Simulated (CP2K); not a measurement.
# BNH3O2 (SMILES NB([O])O) at GFN2-xTB, part 2 of 2

CP2K 2026.2. The steps go on from the part before.

## Step 3: The singlet cation

Contents of qs.inp:

```
&GLOBAL
   PROJECT qs
   RUN_TYPE ENERGY_FORCE
   PRINT_LEVEL MEDIUM
&END

&FORCE_EVAL
   METHOD QS
   &DFT
      CHARGE 1
      MULTIPLICITY 1
      &QS
         METHOD XTB
         EPS_DEFAULT 1.0E-10
         &XTB
            GFN_TYPE TBLITE
            &TBLITE
               METHOD GFN2
            &END
            CHECK_ATOMIC_CHARGES F
         &END
      &END
      &POISSON
         PERIODIC NONE
         POISSON_SOLVER ANALYTIC
      &END
      &SCF
         SCF_GUESS ATOMIC
         EPS_SCF 1.0E-07
         MAX_SCF 150
         ADDED_MOS 4
         &DIAGONALIZATION
            ALGORITHM STANDARD
         &END
         &MIXING
            METHOD DIRECT_P_MIXING
            ALPHA 0.4
         &END
      &END
      &PRINT
         &MOMENTS
            PERIODIC F
            REFERENCE COM
            MAX_MOMENT 1
         &END
         &MO ON
            ENERGIES T
            OCCUPATION_NUMBERS T
            NDIGITS 6
            &EACH
               QS_SCF 0
            &END
            ADD_LAST NUMERIC
         &END
         &HIRSHFELD OFF
         &END
      &END
   &END
   &SUBSYS
      &CELL
         ABC [angstrom] 18.8 19 18.4
         PERIODIC NONE
      &END
      &COORD
         UNIT bohr
         N     -1.5151446     1.4490798     0.1871207
         B      0.3257699    -0.7173400     0.0785559
         O      0.5542756    -1.5392197     2.3575278
         O      1.4062964    -1.2059098    -2.1784385
         H     -0.6950602     3.1656692     0.0013984
         H     -2.6669138     1.4180883     1.7091817
         H      2.5907956    -2.5703866    -2.1553460
      &END
      &TOPOLOGY
         &CENTER_COORDINATES
         &END
      &END
   &END
   &PRINT
      &FORCES ON
      &END
   &END
&END
```

Command:

```sh
OMP_NUM_THREADS=1 cp2k.psmp qs.inp > qs.out
```

What it wrote:

```text
CP2K| version string:                                       CP2K version 2026.2
 CP2K| Input file name                                                    qs.inp

 GLOBAL| Basis set file name                                           BASIS_SET
 GLOBAL| Potential file name                                           POTENTIAL
 GLOBAL| Coordinate file name                                      __STD_INPUT__
 GLOBAL| Method name                                                        CP2K
 GLOBAL| Project name                                                         qs
 GLOBAL| Run type                                                   ENERGY_FORCE
 GLOBAL| FFT library                                                       FFTW3
 GLOBAL| Diagonalization library                                       ScaLAPACK
 GLOBAL| Global print level                                               MEDIUM
 GLOBAL| Total number of message passing processes                             1
 GLOBAL| Number of threads for this process                                    1
 GLOBAL| CPU model name                                 Intel(R) Xeon(R) 6975P-C

 CELL| Volume [angstrom^3]:                                          6572.480000
 CELL| Vector a [angstrom]:      18.800     0.000     0.000   |a| =    18.800000
 CELL| Vector b [angstrom]:       0.000    19.000     0.000   |b| =    19.000000
 CELL| Vector c [angstrom]:       0.000     0.000    18.400   |c| =    18.400000
 CELL| Angle (b,c), alpha [degree]:                                    90.000000
 CELL| Angle (a,c), beta  [degree]:                                    90.000000
 CELL| Angle (a,b), gamma [degree]:                                    90.000000
 CELL| Numerically orthorhombic:                                             YES
 CELL| Periodicity                                                          NONE

 GENERATE|  Preliminary Number of Bonds generated:                             0
 GENERATE|  Achieved consistency in connectivity generation.

                  #####   #####        #     #   #     #       #
                 #     # #     #      #    ##### #     #   # #####  ####
                 #     # #           #       #   ###   #       #   #    #
                 #     #  #####     #        #   #  #  #   #   #   ######
                 #   # #       #   #         #   #   # #   #   #   #
                 #    #  #     #  #          #   #  #  # # #   #    #   #
                  #### #  #####  #           #   ###   ##  #   #     ###

                                   GFN2-xTB
                                 Version 0.0

 xTB| Parameter file                                             xTB1_parameters
 xTB| Basis expansion STO-NG                                                   6
 xTB| Basis expansion STO-NG for Hydrogen                                      4
 xTB| Repulsive pair potential accuracy                               0.1000E-09
 xTB| Repulsive enhancement factor                                      0.000000
 xTB| Halogen interaction potential                                            T
 xTB| Halogen interaction potential cutoff radius                         20.000
 xTB| Nonbonded interactions                                                   F
 xTB| vdW potential type:                                              DFTD3(BJ)
 xTB| D3 Dispersion: Parameter                                         dftd3.dat
 xTB| Huckel constants ks kp kd                        1.850     2.250     2.000
 xTB| Huckel constants ksp k2sh                                  2.080     2.850
 xTB| Mataga-Nishimoto exponent                                            2.000
 xTB| Repulsion potential exponent                                         1.500
 xTB| Coordination number scaling kcn(s) kcn(p) kc     0.006    -0.003    -0.005
 xTB| Electronegativity scaling                                           -0.007
 xTB| Halogen potential scaling kxr kx2                          1.300     0.440
 xTB| SCC mixer:                                                       AUTO
 xTB| tblite accuracy:                                                 1.000E+00
 xTB| tblite SCC mixer damping:                                            0.400
 xTB| tblite SCC mixer iterations:                                           250
 xTB| tblite SCC mixer memory:                                               250
 xTB| tblite SCC mixer solver:                                         GVD
 xTB| tblite SCC mixer omega0:                                         1.000E-02
 xTB| tblite SCC mixer min weight:                                     1.000E+00
 xTB| tblite SCC mixer max weight:                                     1.000E+05
 xTB| tblite SCC mixer weight factor:                                  1.000E-02

 ATOMIC KIND INFORMATION

  1. Atomic kind: N                                     Number of atoms:       1

     Orbital Basis Set                                                 N _STO-4G

       Number of orbital shell sets:                                           2
       Number of orbital shells:                                               2
       Number of primitive Cartesian functions:                                8
       Number of Cartesian basis functions:                                    4
       Number of spherical basis functions:                                    4
       Norm type:                                                              3

     AE Potential information for                                       Nitrogen
       Gaussian exponent of the core charge distribution:               3.555556
       Electronic configuration (s p d ...):                       2   3   0   0

[... 118 lines left out ...]
  Step     Update method      Time    Convergence         Total energy    Change
[... 31 lines left out ...]
  *** SCF run converged in    29 steps ***

  Core Hamiltonian energy:                                    -13.52590783342794
  Repulsive potential energy:                                   0.10292618256257
  Electrostatic energy:                                         0.16825128583840
  Self-consistent dispersion energy:                           -0.00182187276190
  Non-self consistent dispersion energy:                        0.00000027718793
  Correction for halogen bonding:                               0.00000000000000
  Electronic entropic energy:                                  -0.00007167656091
  Fermi energy:                                                -0.71770986039561

  Total energy:                                               -13.25662363716184
  Total energy (extrapolated to T->0):                        -13.25658779888139

 MULLIKEN POPULATION ANALYSIS

  # Atom   Element   Kind        Atomic population                    Net charge
       1     N          1                 5.087534                     -0.087534
       2     B          2                 2.514300                      0.485700
       3     O          3                 6.105686                     -0.105686
       4     O          3                 6.306428                     -0.306428
       5     H          4                 0.685904                      0.314096
       6     H          4                 0.694052                      0.305948
       7     H          4                 0.606095                      0.393905
 # Total charge                          22.000000                      1.000000

 TB_DIPOLE| Dipole type                                             non-periodic
 TB_DIPOLE| Ref. Point [Bohr]      18.01689798      17.16429494      17.39431819
 TB_DIPOLE| Moment [a.u.]          -0.42779438       0.96310241       0.01612958
 TB_DIPOLE| Moment [Debye]         -1.08734475       2.44796191       0.04099730
 TB_DIPOLE| Derivative [a.u.]       0.00000000       0.00000000       0.00000000

 MO| EIGENVALUES AND OCCUPATION NUMBERS
 MO|
 MO|  Index      Eigenvalue [a.u.]        Eigenvalue [eV]             Occupation
 MO|      1              -0.966384             -26.296633               2.000000
 MO|      2              -0.937930             -25.522367               2.000000
 MO|      3              -0.910579             -24.778125               2.000000
[... 15 lines of this table left out ...]
 MO|     19               0.468766              12.755777               0.000000
 MO| Sum:                                                              22.000000
 MO| E(Fermi):           -0.717710 a.u.        -19.529879 eV

 ENERGY| Total FORCE_EVAL ( QS ) energy [hartree]            -13.256623637161841

 FORCES| Atomic forces [hartree/bohr]
 FORCES|   Atom     x               y               z               |f|
 FORCES|      1  1.72091819E-02 -3.05130589E-02  2.52267105E-02   4.31693135E-02
 FORCES|      2  1.88640715E-02 -1.49462661E-02 -4.68175155E-02   5.26414648E-02
 FORCES|      3 -2.09257526E-02  3.06842640E-02 -2.86877413E-03   3.72510543E-02
[... 4 lines of this table left out ...]
 FORCES| Sum     0.00000000E+00  9.54097912E-18  2.06432094E-16
 FORCES| Total atomic force                                       2.06652461E-16

 MEMORY| Estimated peak process memory [MiB]                                 189

 -------------------------------------------------------------------------------
 ----                             MULTIGRID INFO                            ----
 -------------------------------------------------------------------------------
 total grid count     :           756              cutoff [a.u.]            1.00

 -------------------------------------------------------------------------------
 -                                                                             -
 -                                T I M I N G                                  -
 -                                                                             -
 -------------------------------------------------------------------------------
 SUBROUTINE                       CALLS  ASD         SELF TIME        TOTAL TIME
                                MAXIMUM       AVERAGE  MAXIMUM  AVERAGE  MAXIMUM
 CP2K                                 1  1.0    0.003    0.003    0.043    0.043
 qs_forces                            1  2.0    0.000    0.000    0.036    0.036
 qs_energies                          1  3.0    0.000    0.000    0.035    0.035
 scf_env_do_scf                       1  4.0    0.000    0.000    0.032    0.032
 scf_env_do_scf_inner_loop           29  5.0    0.003    0.003    0.032    0.032
 qs_scf_new_mos                      29  6.0    0.000    0.000    0.023    0.023
 cp_dbcsr_plus_fm_fm_t               31  7.9    0.000    0.000    0.013    0.013
 calculate_dm_sparse                 30  7.0    0.000    0.000    0.012    0.012
 dbcsr_multiply_generic              31  8.9    0.001    0.001    0.010    0.010
 copy_dbcsr_to_fm                    59  7.4    0.000    0.000    0.006    0.006
 make_m2s                            62  9.9    0.000    0.000    0.005    0.005
 dbcsr_complete_redistribute        121  9.2    0.002    0.002    0.005    0.005
 eigensolver                         30  7.0    0.000    0.000    0.004    0.004
 qs_diis_b_step                      28  7.0    0.000    0.000    0.004    0.004
 rebuild_ks_matrix                   30  6.9    0.000    0.000    0.004    0.004
 -------------------------------------------------------------------------------

 -------------------------------------------------------------------------------
```

It took 0.88 s on 1 thread of Intel Xeon 6975P-C (Granite Rapids), shared host; peak memory 0.19 GiB.

## Step 4: Results

The summary covers parts 1 to 2.

Level: GFN2-xTB.

| quantity | value |
| --- | --- |
| doublet BNH3O2: total energy | -13.82516 Eh |
| doublet BNH3O2: dipole moment (from atomic charges alone) | 1.71 D |
| doublet BNH3O2: HOMO energy (highest over α and β) | -11.44 eV |
| doublet BNH3O2: LUMO energy (lowest over α and β) | -10.63 eV |
| doublet BNH3O2: largest force on an atom | 0.087 eV/Å |
| singlet cation: total energy | -13.25662 Eh |
| singlet cation: HOMO energy | -19.68 eV |
| singlet cation: LUMO energy | -19.38 eV |
| singlet cation: HOMO–LUMO gap | 0.31 eV |
| singlet cation: largest force on an atom | 2.707 eV/Å |
| vertical ionisation energy (to the singlet cation) | 15.471 eV |

In words: Removing an electron at fixed nuclei costs 15.47 eV (1493 kJ/mol). Only the singlet of the ionised species was computed; a triplet could lie lower. xTB total energies overstate such differences by several eV unless an empirical shift is taken off; none is applied here. The dipole (doublet BNH3O2) comes from point charges on the atoms alone, without atomic dipoles, so it is partial.
